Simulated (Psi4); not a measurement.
# wB97X-D/def2-TZVPPD (core potential, sweep point 5) run of SnO (SMILES [O]=[Sn])

What is the energy change on altering one bond length of SnO at wB97X-D/def2-TZVPPD (core potential, sweep point 5)? The job is set up through a Python script.

Program for the calculation: Psi4 1.11.

## (1) The system as given

The species is SnO (2 atoms), meant as a singlet with charge 0. As SMILES, `[O]=[Sn]`. The coordinates come from a PBE0-D4/def2-TZVP relaxation.

Bond lengths: O1–Sn2 1.818 Å.

## (2) A single-point energy at wB97X-D/def2-TZVPPD (core potential, sweep point 5)

Contents of osn.py:

```python
import psi4

psi4.set_memory('1600 MB')
psi4.set_num_threads(1)
psi4.core.set_output_file('osn.out', False)

m = psi4.geometry("""
O      0.000000     0.000000    -0.007080
Sn     0.000000     0.000000     1.810660
units angstrom
symmetry c1
""")

options = {'basis': 'def2-TZVPPD', 'puream': True, 'scf_type': 'pk', 'dft_radial_points': 99, 'dft_spherical_points': 590}
psi4.set_options(options)

e_tot = psi4.energy("wb97x-d", molecule=m)
print('E =', round(e_tot, 9))
```

Launch:

```console
python osn.py
```

osn.out:

```text
=> Loading Basis Set <=

    Name: DEF2-TZVPPD
    Role: ORBITAL
    Keyword: BASIS

    !!!  WARNING: ECP capability is in beta. Please check occupations closely.  !!!

   => WB97X-D: Empirical Dispersion <=

    Chai and Head-Gordon Dispersion Correction

        s6 =       1.000000

         ---------------------------------------------------------
                                   SCF
                              RKS Reference
                        1 Threads,   1525 MiB Core
         ---------------------------------------------------------

  ==> Geometry <==

    Molecular point group: c1
    Full point group: C_inf_v

    Geometry (in Angstrom), charge = 0, multiplicity = 1:

       Center              X                  Y                   Z               Mass
    ------------   -----------------  -----------------  -----------------  -----------------
         O            0.000000000000     0.000000000000    -1.603794355655    15.994914619570
         SN           0.000000000000     0.000000000000     0.213945644345   119.902201630000

  Running in c1 symmetry.

  Rotational constants: A = ************  B =      0.36152  C =      0.36152 [cm^-1]
  Rotational constants: A = ************  B =  10838.14179  C =  10838.14179 [MHz]
  Nuclear repulsion =   51.236804536358335

  Charge       = 0
  Multiplicity = 1
  Electrons    = 30
  Nalpha       = 15
  Nbeta        = 15

  ==> Algorithm <==

  SCF Algorithm Type is PK.
  DIIS enabled.
  MOM disabled.
  Fractional occupation disabled.
  Guess Type is SAD.
  Energy threshold   = 1.00e-06
  Density threshold  = 1.00e-06
  Integral threshold = 1.00e-12

  ==> Primary Basis <==

  Basis Set: DEF2-TZVPPD
    Blend: DEF2-TZVPPD
    Number of shells: 32
    Number of basis functions: 96
    Number of Cartesian functions: 112
    Spherical Harmonics?: true
    Max angular momentum: 3

  Core potential: DEF2-TZVPPD
    Number of shells: 4
    Number of ECP primitives: 18
    Number of ECP core electrons: 28
    Max angular momentum: 3

  ==> DFT Potential <==

   => LibXC <=

    Version 7.1.2

   => Composite Functional: WB97X-D <=

    wB97X-D Hyb-GGA Exchange-Correlation Functional

    Deriv               =              1
    GGA                 =           TRUE
    Meta                =          FALSE

    Exchange Hybrid     =           TRUE
    MP2 Hybrid          =          FALSE

   => Exchange-Correlation Functionals <=

    1.0000   wB97X-D range-separated functional

   => Exact (HF) Exchange <=

    0.7780            HF,LR [omega = 0.2000]
    0.2220               HF

   => LibXC Density Thresholds  <==

    XC_HYB_GGA_XC_WB97X_D:  1.00E-14

   => Molecular Quadrature <=

    Radial Scheme          =       TREUTLER
    Pruning Scheme         =           NONE
    Nuclear Scheme         =       TREUTLER

    Blocking Scheme        =         OCTREE
    BS radius alpha        =              1
    Pruning alpha          =              1
    Radial Points          =             99
    Spherical Points       =            590
    Total Points           =         112533
    Total Blocks           =            956
    Max Points             =            256
    Max Functions          =             95
    Weights Tolerance      =       1.00E-15

  ==> Integral Setup <==

  Using in-core PK algorithm.
   Calculation information:
      Number of atoms:                   2
      Number of AO shells:              32
      Number of primitives:             54
      Number of atomic orbitals:       112
      Number of basis functions:        96

      Integral cutoff                 1.00e-12
      Number of threads:                 1

  Performing in-core PK
  Using 32524488 doubles for integral storage.
  We computed 136393 shell quartets total.
  Whereas there are 139656 unique shell quartets.

  Computing range-separated integrals for PK
  We computed 136393 wK shell quartets total.
  Whereas there are 139656 wK unique shell quartets.

  ==> DiskJK: Disk-Based J/K Matrices <==

    J tasked:                  Yes
    K tasked:                  Yes
    wK tasked:                 Yes
    Omega:               2.000E-01
    Memory [MiB]:              869
    Schwarz Cutoff:          1E-12

  Cached 100.0% of DFT collocation blocks in 0.268 [GiB].

  Minimum eigenvalue in the overlap matrix is 1.0071386179E-03.
  Reciprocal condition number of the overlap matrix is 1.9490807243E-04.
    Using symmetric orthogonalization.

  ==> Pre-Iterations <==

  SCF Guess: Superposition of Atomic Densities via on-the-fly atomic UHF (no occupation information).

   -------------------------
    Irrep   Nso     Nmo
   -------------------------
     A         96      96
   -------------------------
    Total      96      96
   -------------------------

  ==> Iterations <==

                        Total Energy        Delta E     RMS |[F,P]|

   @RKS iter SAD:  -287.86005461141099   -2.87860e+02   0.00000e+00
   @RKS iter   1:  -289.12194901025333   -1.26189e+00   1.10684e-02 ADIIS/DIIS
   @RKS iter   2:  -285.07149070798846    4.05046e+00   2.70555e-02 ADIIS/DIIS
   @RKS iter   3:  -289.56037249410639   -4.48888e+00   2.95064e-03 ADIIS/DIIS
   @RKS iter   4:  -289.58458203469343   -2.42095e-02   1.24511e-03 ADIIS/DIIS
   @RKS iter   5:  -289.58815237922062   -3.57034e-03   4.91301e-04 ADIIS/DIIS
   @RKS iter   6:  -289.58866992697642   -5.17548e-04   3.09089e-04 ADIIS/DIIS
   @RKS iter   7:  -289.58897779019031   -3.07863e-04   1.01278e-04 ADIIS/DIIS
   @RKS iter   8:  -289.58901379893831   -3.60087e-05   1.52962e-05 DIIS
   @RKS iter   9:  -289.58901468277793   -8.83840e-07   2.04205e-06 DIIS
   @RKS iter  10:  -289.58901470585255   -2.30746e-08   6.80673e-07 DIIS
  Energy and wave function converged.

  ==> Post-Iterations <==

   Electrons on quadrature grid:
      Ntotal   =   29.9999998255 ; deviation = -1.745e-07

    Orbital Energies [Eh]
    ---------------------

    Doubly Occupied:

       1A    -19.212200     2A     -5.223884     3A     -3.564303
       4A     -3.564303     5A     -3.550167     6A     -1.147470
       7A     -1.135256     8A     -1.135256     9A     -1.124044
      10A     -1.124044    11A     -0.948476    12A     -0.513761
      13A     -0.361192    14A     -0.361192    15A     -0.350392

    Virtual:

      16A     -0.027626    17A     -0.027626    18A      0.054740
      19A      0.060400    20A      0.112301    21A      0.112301
      22A      0.128526    23A      0.128888    24A      0.128888
      25A      0.159094    26A      0.159094    27A      0.175208
      28A      0.225672    29A      0.225672    30A      0.245794
      31A      0.321603    32A      0.324977    33A      0.324977
      34A      0.364603    35A      0.364603    36A      0.412082
      37A      0.442075    38A      0.487983    39A      0.487983
      40A      0.611108    41A      0.611108    42A      0.631701
      43A      0.760718    44A      0.760718    45A      0.791391
      46A      0.791391    47A      0.795543    48A      0.795543
      49A      0.867057    50A      0.891749    51A      0.891749
      52A      0.950567    53A      1.054457    54A      1.092522
      55A      1.092522    56A      1.216745    57A      1.249336
      58A      1.249336    59A      1.251543    60A      1.251543
      61A      1.439941    62A      1.847637    63A      1.847637
      64A      2.049254    65A      2.049254    66A      2.292517
      67A      2.318317    68A      2.318317    69A      2.373424
      70A      2.373424    71A      2.486772    72A      2.486772
      73A      2.515739    74A      2.894181    75A      2.894181
      76A      3.160081    77A      3.446550    78A      3.681102
      79A      5.275645    80A      5.275645    81A      5.290263
      82A      5.290263    83A      5.385341    84A      5.385341
      85A      5.531083    86A      6.505255    87A      6.505257
      88A      6.627866    89A      6.627866    90A      7.022159
      91A     36.413320    92A     37.193828    93A     37.193828
      94A     37.645903    95A     43.628725    96A    114.472523

    Final Occupation by Irrep:
              A
    DOCC [    15 ]
    NA   [    15 ]
    NB   [    15 ]

  @RKS Final Energy:  -289.58901470585255

   => Energetics <=

    Nuclear Repulsion Energy =             51.2368045363583349
    One-Electron Energy =                -582.6791451830742972
    Two-Electron Energy =                 260.3520164579686025
    DFT Exchange-Correlation Energy =     -18.4986730239995509
    Empirical Dispersion Energy =          -0.0000174931056610
    VV10 Nonlocal Energy =                  0.0000000000000000
    Total Energy =                       -289.5890147058525486

Computation Completed

Properties will be evaluated at   0.000000,   0.000000,   0.000000 [a0]

Properties computed using the SCF density matrix

 Multipole Moments:

 ------------------------------------------------------------------------------------
     Multipole            Electronic (a.u.)      Nuclear  (a.u.)        Total (a.u.)
 ------------------------------------------------------------------------------------

 L = 1.  Multiply by 2.5417464519 to convert [e a0] to [Debye]
 Dipole X            :          0.0000005            0.0000000            0.0000005
 Dipole Y            :         -0.0000055            0.0000000           -0.0000055
 Dipole Z            :         17.1160849          -15.3512859            1.7647990
 Magnitude           :                                                    1.7647990

 ------------------------------------------------------------------------------------

	total time  =          8 seconds =       0.13 minutes
```

On the terminal:

```text
E = -289.589014706
```

Run time: 10 s. Hardware: 1 thread of Intel Xeon at 2.70GHz, shared host; peak memory 0.73 GiB.

(Part 1 of 2 ends here.)
